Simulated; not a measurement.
# CsRh3: a trial structure relaxed

Where does CsRh3 go from the start given, BiF3 (D0_3) type (Fm-3m, No. 225)?

Method: DFT PBE, scalar-relativistic, plane waves, PAW.

### 1 The starting structure

It takes space group Fm-3m (No. 225, cubic). Conventional cell: a = 7.266 Å, b = 7.266 Å, c = 7.266 Å, α = 90.00°, β = 90.00°, γ = 90.00°. Cs (site symmetry m-3m) is surrounded by 8 Rh at 3.15 Å. Around Rh (site symmetry m-3m) lie 8 Rh at 3.15 Å. Rh (site symmetry -43m) is surrounded by 4 Cs at 3.15 Å and 4 Rh at 3.15 Å.

Coordinates:

```cif
data_structure
_symmetry_space_group_name_H-M 'Fm-3m'
_symmetry_Int_Tables_number 225
_cell_length_a 7.2663
_cell_length_b 7.2663
_cell_length_c 7.2663
_cell_angle_alpha 90.000
_cell_angle_beta 90.000
_cell_angle_gamma 90.000
_cell_volume 383.65
loop_
_atom_site_label
_atom_site_type_symbol
_atom_site_symmetry_multiplicity
_atom_site_Wyckoff_symbol
_atom_site_fract_x
_atom_site_fract_y
_atom_site_fract_z
_atom_site_occupancy
Cs1 Cs 4 a 0.00000 0.00000 0.00000 1
Rh1 Rh 4 b 0.50000 0.00000 0.00000 1
Rh2 Rh 8 c 0.25000 0.75000 0.75000 1
```

This is candidate A: BiF3 (D0_3) type (Fm-3m, No. 225).

### 2 Quick check of gap, pressure and forces (candidate A)

input.yaml

```yaml
crystal:
  lattice:
    - [0.0, 3.6331414455, 3.6331414455]
    - [3.6331414455, 0.0, 3.6331414455]
    - [3.6331414455, 3.6331414455, 0.0]
  atoms:
    - { symbol: Cs, position: [0.0, 0.0, 0.0] }
    - { symbol: Rh, position: [0.5, 0.5, 0.5] }
    - { symbol: Rh, position: [0.25, 0.25, 0.25] }
    - { symbol: Rh, position: [0.75, 0.75, 0.75] }
basis:
  ecutwfc: 420
kpoints:
  mp_grid: { grid: [4, 4, 4] }
hamiltonian:
  xc: pbe
scf:
  occupations: { method: gaussian, width: 0.1 }
  lower_state_search: "off"
output:
  forces: true
  stress: true
  eigenvalues: true
```

Started as:

```sh
$ dft run input.yaml --threads 1 --pin off --max-ram 2560MiB --backend cpu --events-out ev --progress --plain --runs-dir out
```

Standard output, cut to the lines that bear on the results:

```text
[...]
SCF converged after 7 iterations
Free energy (F): -24873.313384 eV
[...]
E sigma→0 (E₀):  -24873.272702 eV
Entropy (-TS):   -0.081364 eV (-20.341 meV/atom)
Fermi energy:    11.471293 eV
[...]
--- Forces (eV/Å), atoms counted from 1 ---
  atom   1  Cs    -0.00000000     0.00000000    -0.00000000
  atom   2  Rh     0.00000000    -0.00000000    -0.00000000
  atom   3  Rh    -0.00000000    -0.00000000    -0.00000000
  atom   4  Rh    -0.00000000    -0.00000000    -0.00000000
[...]
--- Stress (GPa, compression-positive) ---
      -12.320278      -0.000000      -0.000000
       -0.000000     -12.320278      -0.000000
       -0.000000      -0.000000     -12.320278
  P = ⅓ Tr σ = -12.3203 GPa (-123.203 kbar)
--- Band table (eV; the first three rows and the last of 8) ---
[...]
```

It took 2 s on 1 thread of Arm Neoverse V1, shared host; peak memory 0.34 GiB.

From the probe: pressure -12.3 GPa, largest force 0.00 eV/Å, gap on this mesh none (metal). With stress or forces this large, a rough relaxation on a coarse mesh goes ahead of the careful one.

### 3 Coarse relaxation (candidate A)

input.yaml, as its differences from that of step 2:

```diff
@@ -23 +23,6 @@
   eigenvalues: true
+relax:
+  adjacent_minimum: "off"
+  f_tol: 0.04
+  max_steps: 70
+  cell: { stress_tol: 0.4 }
```

Started as:

```sh
$ dft run input.yaml --threads 1 --pin off --max-ram 2560MiB --backend cpu --events-out ev --progress --plain --runs-dir out
```

Standard output:

```text
Warning: RAYON_NUM_THREADS=1 ignored (pool sized by the plan → 1); use --threads N
Engine: dft, aarch64-unknown-linux-gnu
Pseudopotentials: kind: paw
Pseudopotential: Cs, paw, valence charge 9, recommended cutoff 420 eV (normal), Cs.paw
Pseudopotential: Rh, paw, valence charge 17, recommended cutoff 420 eV (normal), Rh.paw
Functional definition: PBE
  parameter kappa = 0.804
  parameter beta = 0.06672455060314922
  exchange = pbe_x(kappa = kappa, mu = beta*pi^2/3)
  correlation = pbe_c(beta = beta)
Crystal: 4 atoms, lattice volume = 95.913 Å³
Basis set: ecut = 420 eV, 1893 PW (Γ), exchange–correlation on 72×72×72 points (8 copies of the dense FFT grid, shifted against one another)
Bands: 36, of which v1, the nominal top of the filled ones, is band 30 counted from 1 (29 counted from 0)
Symmetry: 48 space group operations
Space group: Fm-3m (ITA 225), of the structure as read, at distance tolerance 4.6e-5 Å
k-points: 8 of 64
Non-local potential: Cs, projectors of the file, l = 0: 3, l = 1: 2, l = 2: 2, l = 3: 2
Non-local potential: Rh, projectors of the file, l = 0: 3, l = 1: 2, l = 2: 2, l = 3: 1
PAW form: soft (Blöchl's): semilocal exchange-correlation on the pseudo side does not see the compensation charge
PAW one-centre angular grid: Cs, 194 points (default); XC on 64 Gauss nodes
PAW one-centre angular grid: Rh, 590 points (default); XC on 64 Gauss nodes
Initial density: superposition of atomic densities (neutral atoms: chi_scale 0, normalization atom), corrected by the library's trained network
Initial wavefunctions: pseudopotential atomic-orbital guess
Functional: x = pbe(κ = 0.804, μ = 0.2195149727645171), c = pbe(β = 0.06672455060314922)
SCF iter   1: F=—  HF=-24873.324390 eV  |F-HF|=—  |Δ(HF+E_count)|=         —  Δρ=1.33e-2  dr2=1.55e-1  ethr=1.77e-3  ⟨swp⟩=5.4  Hψ=1102  notcnv=0
preconditioner: auto → Kerker (q_TF=auto, 2.523 Å⁻¹)  [metal: Δε(μ)=0.033 eV  Ē_g=5.694 eV  σ=0.100 eV  W_gap=0.18  n_scr=26 (ndim 8)  ℏωp=22.7 eV  f_vac=0.000  D(μ)=15.58/eV (n_scr^D=258)]
SCF iter   2: F=—  HF=-24873.316104 eV  |F-HF|=—  |Δ(HF+E_count)|=   8.29e-3  Δρ=6.15e-3  dr2=3.72e-2  ethr=2.58e-4  ⟨swp⟩=1.0  Hψ=352  notcnv=0
SCF iter   3: F=—  HF=-24873.313324 eV  |F-HF|=—  |Δ(HF+E_count)|=   2.78e-3  Δρ=6.52e-4  dr2=3.86e-4  ethr=6.19e-5  ⟨swp⟩=1.0  Hψ=286  notcnv=0  defer=1
SCF iter   4: F=—  HF=-24873.313384 eV  |F-HF|=—  |Δ(HF+E_count)|=   5.98e-5  Δρ=1.49e-4  dr2=2.74e-5  ethr=6.44e-7  ⟨swp⟩=2.8  Hψ=509  notcnv=0  defer=1
SCF iter   5: F=—  HF=-24873.313384 eV  |F-HF|=—  |Δ(HF+E_count)|=   6.60e-8  Δρ=3.24e-5  dr2=1.27e-6  ethr=4.56e-8  ⟨swp⟩=2.1  Hψ=454  notcnv=0  defer=1
SCF iter   6: F=—  HF=-24873.313384 eV  |F-HF|=—  |Δ(HF+E_count)|=   2.08e-7  Δρ=1.66e-5  dr2=4.55e-7  ethr=1.67e-10  ⟨swp⟩=6.0  Hψ=1213  notcnv=0
SCF iter   7: F=-24873.313384 eV  HF=-24873.313384 eV  |F-HF|=8.53e-9  |Δ(HF+E_count)|=   2.52e-8  Δρ=3.58e-6  dr2=1.40e-8  ethr=1.67e-10  ⟨swp⟩=3.0  Hψ=1011  notcnv=0
SCF 1 converged in 7 iterations: F = -24873.313384 eV  dr2 = 1.40e-8
relax step   1: F+E_penalty+E_count = -24873.31338401 eV  Δ(F+E_penalty+E_count) = +0.000e0 eV  max|allowed force component| = 2.544e-17 eV/Å  Δτ_max = 0.0000 Å  P = -12.320 GPa  Ω = 95.913 Å³  (7 SCF iters, dr2 threshold 1.00e-7 eV, accepted)
Crystal: 4 atoms, lattice volume = 82.558 Å³
Basis set: ecut = 420 eV, 1639 PW (Γ), exchange–correlation on 72×72×72 points (8 copies of the dense FFT grid, shifted against one another)
Initial density: handed on by an earlier stage of this run
Initial wavefunctions: those handed on with the density
iter 1 solved again at ethr=5.00e-4 eV; its pass at ethr=3.10e-3 eV (dr2=3.00e-1 eV) is discarded
SCF iter   1: F=—  HF=-24874.262175 eV  |F-HF|=—  |Δ(HF+E_count)|=         —  Δρ=1.72e-2  dr2=3.04e-1  ethr=5.00e-4  ⟨swp⟩=1.0  Hψ=1287  notcnv=0
preconditioner: auto → Kerker (q_TF=auto, 2.587 Å⁻¹)  [metal: Δε(μ)=0.028 eV  Ē_g=6.259 eV  σ=0.100 eV  W_gap=0.16  n_scr=26 (ndim 8)  ℏωp=24.5 eV  f_vac=0.000  D(μ)=12.75/eV (n_scr^D=180)]
SCF iter   2: F=—  HF=-24874.221964 eV  |F-HF|=—  |Δ(HF+E_count)|=   4.02e-2  Δρ=8.07e-3  dr2=6.89e-2  ethr=5.00e-4  ⟨swp⟩=1.5  Hψ=299  notcnv=0
SCF iter   3: F=—  HF=-24874.211454 eV  |F-HF|=—  |Δ(HF+E_count)|=   1.05e-2  Δρ=1.53e-3  dr2=1.73e-3  ethr=1.15e-4  ⟨swp⟩=2.2  Hψ=386  notcnv=0
SCF iter   4: F=—  HF=-24874.211361 eV  |F-HF|=—  |Δ(HF+E_count)|=   9.29e-5  Δρ=3.76e-4  dr2=1.36e-4  ethr=2.88e-6  ⟨swp⟩=2.5  Hψ=429  notcnv=0
SCF iter   5: F=—  HF=-24874.211356 eV  |F-HF|=—  |Δ(HF+E_count)|=   5.10e-6  Δρ=9.29e-5  dr2=9.42e-6  ethr=2.26e-7  ⟨swp⟩=2.0  Hψ=435  notcnv=0
SCF iter   6: F=—  HF=-24874.211356 eV  |F-HF|=—  |Δ(HF+E_count)|=   1.11e-7  Δρ=1.88e-5  dr2=4.95e-7  ethr=1.57e-8  ⟨swp⟩=2.1  Hψ=390  notcnv=0
SCF iter   7: F=-24874.211356 eV  HF=-24874.211356 eV  |F-HF|=1.49e-8  |Δ(HF+E_count)|=   5.66e-8  Δρ=4.45e-6  dr2=2.44e-8  ethr=6.67e-10  ⟨swp⟩=4.6  Hψ=930  notcnv=0
SCF 2 converged in 7 iterations: F = -24874.211356 eV  dr2 = 2.44e-8
relax step   2: F+E_penalty+E_count = -24874.21135559 eV  Δ(F+E_penalty+E_count) = -8.980e-1 eV  max|allowed force component| = 2.174e-16 eV/Å  Δτ_max = 0.0000 Å  P = -8.150 GPa  Ω = 82.558 Å³  energy of the carried Pulay correction = +2.932e-3 eV  (7 SCF iters, dr2 threshold 4.00e-7 eV, accepted)
Crystal: 4 atoms, lattice volume = 70.505 Å³
Basis set: ecut = 420 eV, 1411 PW (Γ), exchange–correlation on 72×72×72 points (8 copies of the dense FFT grid, shifted against one another)
iter 1 solved again at ethr=2.15e-4 eV; its pass at ethr=3.10e-3 eV (dr2=1.29e-1 eV) is discarded
SCF iter   1: F=—  HF=-24874.475014 eV  |F-HF|=—  |Δ(HF+E_count)|=         —  Δρ=1.51e-2  dr2=1.30e-1  ethr=2.15e-4  ⟨swp⟩=1.0  Hψ=1510  notcnv=0
preconditioner: auto → Kerker (q_TF=auto, 2.656 Å⁻¹)  [metal: Δε(μ)=0.055 eV  Ē_g=7.020 eV  σ=0.100 eV  W_gap=0.30  n_scr=14 (ndim 8)  ℏωp=26.5 eV  f_vac=0.000  D(μ)=9.87/eV (n_scr^D=168)]
SCF iter   2: F=—  HF=-24874.450912 eV  |F-HF|=—  |Δ(HF+E_count)|=   2.41e-2  Δρ=7.85e-3  dr2=3.78e-2  ethr=2.15e-4  ⟨swp⟩=1.0  Hψ=288  notcnv=0
SCF iter   3: F=—  HF=-24874.440084 eV  |F-HF|=—  |Δ(HF+E_count)|=   1.08e-2  Δρ=1.44e-3  dr2=2.32e-3  ethr=6.30e-5  ⟨swp⟩=2.1  Hψ=411  notcnv=0
SCF iter   4: F=—  HF=-24874.439360 eV  |F-HF|=—  |Δ(HF+E_count)|=   7.24e-4  Δρ=3.72e-4  dr2=1.12e-4  ethr=3.87e-6  ⟨swp⟩=2.0  Hψ=370  notcnv=0
SCF iter   5: F=—  HF=-24874.439346 eV  |F-HF|=—  |Δ(HF+E_count)|=   1.37e-5  Δρ=6.88e-5  dr2=4.10e-6  ethr=1.86e-7  ⟨swp⟩=2.0  Hψ=413  notcnv=0
SCF iter   6: F=—  HF=-24874.439345 eV  |F-HF|=—  |Δ(HF+E_count)|=   4.16e-7  Δρ=2.20e-5  dr2=4.19e-7  ethr=6.67e-10  ⟨swp⟩=5.9  Hψ=1274  notcnv=0
SCF iter   7: F=-24874.439345 eV  HF=-24874.439345 eV  |F-HF|=1.02e-10  |Δ(HF+E_count)|=   6.46e-8  Δρ=3.92e-6  dr2=7.62e-9  ethr=6.67e-10  ⟨swp⟩=4.0  Hψ=887  notcnv=0
SCF 3 converged in 7 iterations: F = -24874.439345 eV  dr2 = 7.62e-9
relax step   3: F+E_penalty+E_count = -24874.43934537 eV  Δ(F+E_penalty+E_count) = -2.280e-1 eV  max|allowed force component| = 2.452e-16 eV/Å  Δτ_max = 0.0000 Å  P = +4.283 GPa  Ω = 70.505 Å³  energy of the carried Pulay correction = +5.984e-3 eV  (7 SCF iters, dr2 threshold 4.00e-7 eV, accepted)
Crystal: 4 atoms, lattice volume = 74.238 Å³
Basis set: ecut = 420 eV, 1459 PW (Γ), exchange–correlation on 72×72×72 points (8 copies of the dense FFT grid, shifted against one another)
iter 1 solved again at ethr=2.10e-5 eV; its pass at ethr=3.10e-3 eV (dr2=1.26e-2 eV) is discarded
SCF iter   1: F=—  HF=-24874.477326 eV  |F-HF|=—  |Δ(HF+E_count)|=         —  Δρ=4.91e-3  dr2=1.32e-2  ethr=2.10e-5  ⟨swp⟩=2.0  Hψ=1270  notcnv=0
preconditioner: auto → Kerker (q_TF=auto, 2.633 Å⁻¹)  [metal: Δε(μ)=0.040 eV  Ē_g=6.807 eV  σ=0.100 eV  W_gap=0.22  n_scr=14 (ndim 8)  ℏωp=25.9 eV  f_vac=0.000  D(μ)=12.02/eV (n_scr^D=180)]
SCF iter   2: F=—  HF=-24874.474849 eV  |F-HF|=—  |Δ(HF+E_count)|=   2.48e-3  Δρ=2.64e-3  dr2=4.72e-3  ethr=2.10e-5  ⟨swp⟩=1.0  Hψ=288  notcnv=0
SCF iter   3: F=—  HF=-24874.473368 eV  |F-HF|=—  |Δ(HF+E_count)|=   1.48e-3  Δρ=4.93e-4  dr2=2.70e-4  ethr=7.86e-6  ⟨swp⟩=2.5  Hψ=398  notcnv=0
SCF iter   4: F=—  HF=-24874.473294 eV  |F-HF|=—  |Δ(HF+E_count)|=   7.40e-5  Δρ=1.25e-4  dr2=1.29e-5  ethr=4.51e-7  ⟨swp⟩=2.0  Hψ=383  notcnv=0
SCF iter   5: F=—  HF=-24874.473292 eV  |F-HF|=—  |Δ(HF+E_count)|=   1.57e-6  Δρ=2.55e-5  dr2=5.89e-7  ethr=2.15e-8  ⟨swp⟩=2.0  Hψ=426  notcnv=0
SCF iter   6: F=-24874.473292 eV  HF=-24874.473292 eV  |F-HF|=2.03e-8  |Δ(HF+E_count)|=   5.30e-8  Δρ=5.81e-6  dr2=3.82e-8  ethr=6.67e-10  ⟨swp⟩=5.0  Hψ=1045  notcnv=0
SCF 4 converged in 6 iterations: F = -24874.473292 eV  dr2 = 3.82e-8
relax step   4: F+E_penalty+E_count = -24874.47329231 eV  Δ(F+E_penalty+E_count) = -3.395e-2 eV  max|allowed force component| = 2.267e-16 eV/Å  Δτ_max = 0.0000 Å  P = -1.002 GPa  Ω = 74.238 Å³  energy of the carried Pulay correction = +4.993e-3 eV  (6 SCF iters, dr2 threshold 4.00e-7 eV, accepted)
Crystal: 4 atoms, lattice volume = 73.448 Å³
iter 1 solved again at ethr=1.06e-6 eV; its pass at ethr=3.10e-3 eV (dr2=6.37e-4 eV) is discarded
SCF iter   1: F=—  HF=-24874.476231 eV  |F-HF|=—  |Δ(HF+E_count)|=         —  Δρ=1.04e-3  dr2=6.04e-4  ethr=1.06e-6  ⟨swp⟩=1.0  Hψ=1251  notcnv=0
preconditioner: auto → Kerker (q_TF=auto, 2.638 Å⁻¹)  [metal: Δε(μ)=0.047 eV  Ē_g=6.851 eV  σ=0.100 eV  W_gap=0.25  n_scr=14 (ndim 8)  ℏωp=26.0 eV  f_vac=0.000  D(μ)=11.56/eV (n_scr^D=168)]
SCF iter   2: F=—  HF=-24874.476115 eV  |F-HF|=—  |Δ(HF+E_count)|=   1.16e-4  Δρ=5.51e-4  dr2=1.97e-4  ethr=1.01e-6  ⟨swp⟩=1.0  Hψ=288  notcnv=0
SCF iter   3: F=—  HF=-24874.476050 eV  |F-HF|=—  |Δ(HF+E_count)|=   6.47e-5  Δρ=1.01e-4  dr2=1.15e-5  ethr=3.29e-7  ⟨swp⟩=2.1  Hψ=373  notcnv=0
SCF iter   4: F=—  HF=-24874.476047 eV  |F-HF|=—  |Δ(HF+E_count)|=   3.08e-6  Δρ=2.57e-5  dr2=5.04e-7  ethr=1.92e-8  ⟨swp⟩=2.0  Hψ=396  notcnv=0
iter 5 did not close the SCF: its close was put off for the readings that it lacked (scf_convergence_deferred on its scf_iter line)
SCF iter   5: F=-24874.476047 eV  HF=-24874.476047 eV  |F-HF|=1.05e-8  |Δ(HF+E_count)|=   5.15e-8  Δρ=4.88e-6  dr2=2.36e-8  ethr=8.41e-10  ⟨swp⟩=2.0  Hψ=424  notcnv=0
SCF iter   6: F=-24874.476047 eV  HF=-24874.476047 eV  |F-HF|=9.86e-10  |Δ(HF+E_count)|=   2.42e-9  Δρ=1.30e-6  dr2=1.68e-9  ethr=3.93e-11  ⟨swp⟩=1.6  Hψ=852  notcnv=0
SCF 5 converged in 6 iterations: F = -24874.476047 eV  dr2 = 1.68e-9
relax step   5: F+E_penalty+E_count = -24874.47604735 eV  Δ(F+E_penalty+E_count) = -2.755e-3 eV  max|allowed force component| = 1.596e-16 eV/Å  Δτ_max = 0.0000 Å  P = -0.021 GPa  Ω = 73.448 Å³  energy of the carried Pulay correction = +5.199e-3 eV  (6 SCF iters, dr2 threshold 4.00e-7 eV, accepted)
Basis set: ecut = 420 eV, 1459 PW (Γ), exchange–correlation on 64×64×64 points (8 copies of the dense FFT grid, shifted against one another)
Initial wavefunctions: pseudopotential atomic-orbital guess (no wavefunctions were taken with the density)
iter 1 solved again at ethr=2.73e-7 eV; its pass at ethr=3.10e-3 eV (dr2=1.64e-4 eV) is discarded
SCF iter   1: F=—  HF=-24874.469896 eV  |F-HF|=—  |Δ(HF+E_count)|=         —  Δρ=6.10e-4  dr2=4.01e-5  ethr=2.73e-7  ⟨swp⟩=3.0  Hψ=1754  notcnv=0
preconditioner: auto → Kerker (q_TF=auto, 2.638 Å⁻¹)  [metal: Δε(μ)=0.048 eV  Ē_g=6.853 eV  σ=0.100 eV  W_gap=0.26  n_scr=14 (ndim 8)  ℏωp=26.0 eV  f_vac=0.000  D(μ)=11.59/eV (n_scr^D=168)]
SCF iter   2: F=—  HF=-24874.469908 eV  |F-HF|=—  |Δ(HF+E_count)|=   1.24e-5  Δρ=3.07e-4  dr2=9.04e-6  ethr=6.68e-8  ⟨swp⟩=2.0  Hψ=532  notcnv=0
SCF iter   3: F=—  HF=-24874.469917 eV  |F-HF|=—  |Δ(HF+E_count)|=   8.71e-6  Δρ=3.23e-5  dr2=1.34e-7  ethr=1.51e-8  ⟨swp⟩=2.0  Hψ=532  notcnv=0
SCF iter   4: F=—  HF=-24874.469919 eV  |F-HF|=—  |Δ(HF+E_count)|=   2.02e-6  Δρ=3.43e-6  dr2=3.72e-9  ethr=2.24e-10  ⟨swp⟩=2.0  Hψ=525  notcnv=0
iter 5 did not close the SCF: its close was put off for the readings that it lacked (scf_convergence_deferred on its scf_iter line)
SCF iter   5: F=-24874.469919 eV  HF=-24874.469919 eV  |F-HF|=6.55e-11  |Δ(HF+E_count)|=   2.13e-9  Δρ=5.68e-7  dr2=2.37e-10  ethr=6.19e-12  ⟨swp⟩=2.1  Hψ=526  notcnv=0
SCF iter   6: F=-24874.469919 eV  HF=-24874.469919 eV  |F-HF|=1.46e-11  |Δ(HF+E_count)|=  2.18e-11  Δρ=1.52e-7  dr2=2.65e-11  ethr=1.00e-12  ⟨swp⟩=2.0  Hψ=773  notcnv=0
SCF 6 converged in 6 iterations: F = -24874.469919 eV  dr2 = 2.65e-11
relax step   6: F+E_penalty+E_count = -24874.46991885 eV  Δ(F+E_penalty+E_count) = +6.128e-3 eV  max|allowed force component| = 1.665e-16 eV/Å  Δτ_max = 0.0000 Å  P = -0.031 GPa  Ω = 73.448 Å³  stress off target by 3.15e-2 GPa  SCF on the basis re-selected at this cell (its energy is not comparable with the rows above)  (6 SCF iters)
basis re-selected at this cell: Δ(F+E_penalty+E_count) = +6.128e-3 eV, ΔP = -0.011 GPa vs the last step (what re-selecting the basis moved, of the pressure what is left beyond the Pulay correction that the steps carried, after the strain that the cell walked since its last selection, with what the two solves' SCF thresholds leave and, on support functions, any second-order correction that the steps lacked; it is no measure of the basis error at this ecutwfc). The dense FFT grid was sized anew with the basis: this SCF ran on 32×32×32 points, the steps before it on 36×36×36, so part of this shift can come from that change (see relax.cell in the input reference). This SCF's stress stands 3.15e-2 GPa from its target on what of the cell is left free (relax.cell.stress_tol is 4.00e-1 GPa) and its largest allowed force component is 1.67e-16 eV/Å (relax.f_tol is 4.00e-2 eV/Å): within both
SCF converged after 6 iterations
Free energy (F): -24874.469919 eV
Harris-Foulkes:  -24874.469919 eV  (|F-HF|=1.46e-11)
Internal energy: -24874.411953 eV  (E = F + TS)
E sigma→0 (E₀):  -24874.440936 eV
Entropy (-TS):   -0.057966 eV (-14.492 meV/atom)
Fermi energy:    16.536886 eV
--- Per-component energies (eV) ---
  E_band       = -439.902147
  E_kinetic    = 1871.373060
  E_local      = -6175.152709  (includes V_loc(G=0)·N_el)
  E_nonlocal   = 1108.144256
  E_hartree    = 2280.174022
  E_xc         = -838.807066
  E_vxc        = -960.774759  (∫ρ·V_xc dr)
  E_paw        = -15833.938221  (= ΣΔE_a)
  E_vpaw       = -843.843011  (= ΣTr[D̂ρ^β])
  E_aug_tail   = 0.002638  (compensation charges beyond the density's cutoff)
  E_ewald      = -7286.207932
  E_smearing   = -0.057966  (= −TS)
  E_closure    = -0.000000  (closes the sum)
  Σ components = -24874.469919   (vs F -24874.469919, Δ=0.00e0)
--- Forces (eV/Å), atoms counted from 1 ---
  atom   1  Cs    -0.00000000     0.00000000     0.00000000
  atom   2  Rh     0.00000000    -0.00000000     0.00000000
  atom   3  Rh    -0.00000000    -0.00000000    -0.00000000
  atom   4  Rh     0.00000000     0.00000000     0.00000000
  max |Σ_I F_I| component: 7.40e-17 eV/Å
--- Stress (GPa, compression-positive) ---
       -0.031469       0.000000       0.000000
        0.000000      -0.031469       0.000000
        0.000000       0.000000      -0.031469
  P = ⅓ Tr σ = -0.0315 GPa (-0.315 kbar)
--- Band table (eV; the first three rows and the last of 8) ---
  k-point 0: bands = ["-61.1855", "-61.0505", "-61.0482", "-29.1213", "-29.1213", "-29.1213", "-29.0129", "-29.0129", "-29.0129", "-28.9423", "-28.9423", "-28.9423", "-5.0341", "7.5574", "7.5574", "7.5574", "12.4893", "12.7680", "12.7680", "14.1823", "14.1823", "14.1823", "15.6392", "15.6392", "15.6392", "15.6847", "15.6847", "15.6847", "16.2722", "16.2722", "16.4560", "16.4560", "20.9211", "20.9211", "20.9211", "22.5405"]
  k-point 1: bands = ["-61.1841", "-61.0510", "-61.0490", "-29.1294", "-29.1294", "-29.1229", "-29.0045", "-29.0045", "-28.9928", "-28.9619", "-28.9426", "-28.9426", "-4.9866", "7.1800", "7.5369", "7.5369", "13.2682", "13.2682", "13.6230", "13.7802", "14.0434", "14.0434", "14.9735", "14.9735", "15.0223", "15.8012", "15.8012", "16.2168", "16.2168", "16.5298", "16.7571", "16.7571", "18.5264", "20.5563", "20.5563", "23.0819"]
  k-point 2: bands = ["-61.1827", "-61.0512", "-61.0503", "-29.1365", "-29.1365", "-29.1176", "-28.9972", "-28.9972", "-28.9971", "-28.9644", "-28.9429", "-28.9429", "-4.9392", "6.8987", "7.5202", "7.5202", "13.6396", "13.7438", "13.7438", "14.2936", "14.2936", "14.7045", "14.7063", "14.7063", "15.0466", "15.1256", "15.1256", "15.5587", "16.1571", "16.1571", "17.0509", "17.0509", "18.7980", "20.1447", "20.1447", "23.4350"]
  k-point 7: bands = ["-61.1818", "-61.0512", "-61.0512", "-29.1563", "-29.1231", "-29.1231", "-29.0189", "-28.9752", "-28.9752", "-28.9573", "-28.9573", "-28.9467", "-4.9168", "7.2378", "7.2378", "7.5376", "12.9904", "13.4904", "13.4904", "13.9598", "14.2196", "14.3599", "14.3599", "15.0430", "15.4174", "15.4520", "15.4520", "15.6628", "16.3987", "16.3987", "16.8200", "18.6754", "18.8973", "19.7209", "19.7209", "23.1042"]
--- Relaxed structure (5 steps of the walk, 5 accepted, 1 SCFs on fresh bases) ---
  F+E_penalty+E_count = -24874.46991885 eV   max|allowed force component| = 1.665e-16 eV/Å   (the final SCF, on the basis selected at the relaxed cell)
  cell:  # Å, volume = 73.4481 Å³
    - [4.713218906586611e-34, 3.323916807977087, 3.323916807977087]
    - [3.323916807977087, -1.3216120986481122e-33, 3.323916807977087]
    - [3.323916807977087, 3.323916807977087, 1.608226797882671e-33]
  atoms:
    - { symbol: Cs, position: [-3.899482470966853e-34, 4.074111918732959e-34, 5.324127451952e-34] }
    - { symbol: Rh, position: [0.5, 0.5, 0.5] }
    - { symbol: Rh, position: [0.25, 0.25, 0.25] }
    - { symbol: Rh, position: [0.75, 0.75, 0.75] }
```

Run time: 11 s. Hardware: 1 thread of Arm Neoverse V1, shared host; peak memory 0.36 GiB.

The steps of the relaxation:

| step | energy from step 1 (eV/cell) | largest force component (eV/Å) | pressure (GPa) | volume (Å³) |
| --- | --- | --- | --- | --- |
| 1 | 0.0000 | 0.0000 | -12.32 | 95.91 |
| 2 | -0.8980 | 0.0000 | -8.15 | 82.56 |
| 3 | -1.1260 | 0.0000 | 4.28 | 70.50 |
| 4 | -1.1599 | 0.0000 | -1.00 | 74.24 |
| 5 | -1.1627 | 0.0000 | -0.02 | 73.45 |
| 6 | -1.1565 | 0.0000 | -0.03 | 73.45 |

Step 1 is the start. Step 6 repeats the geometry before it on a plane-wave basis chosen anew for that cell, so its energy need not be comparable with the rows above.

Lengths and angles in the start's conventional setting:

|  | before | after | change |
| --- | --- | --- | --- |
| a (Å) | 7.266 | 6.648 | -8.5 % |
| b (Å) | 7.266 | 6.648 | -8.5 % |
| c (Å) | 7.266 | 6.648 | -8.5 % |
| volume (Å³/atom) | 23.98 | 18.36 | -23.4 % |
| shortest distance (Å) | 3.146 | 2.879 | -8.5 % |
| space group (0.01 Å) | Fm-3m | Fm-3m | same |

The run keeps the 48 symmetry operations of the start, so it could not have lowered the symmetry.

[end of part 1 of 3]
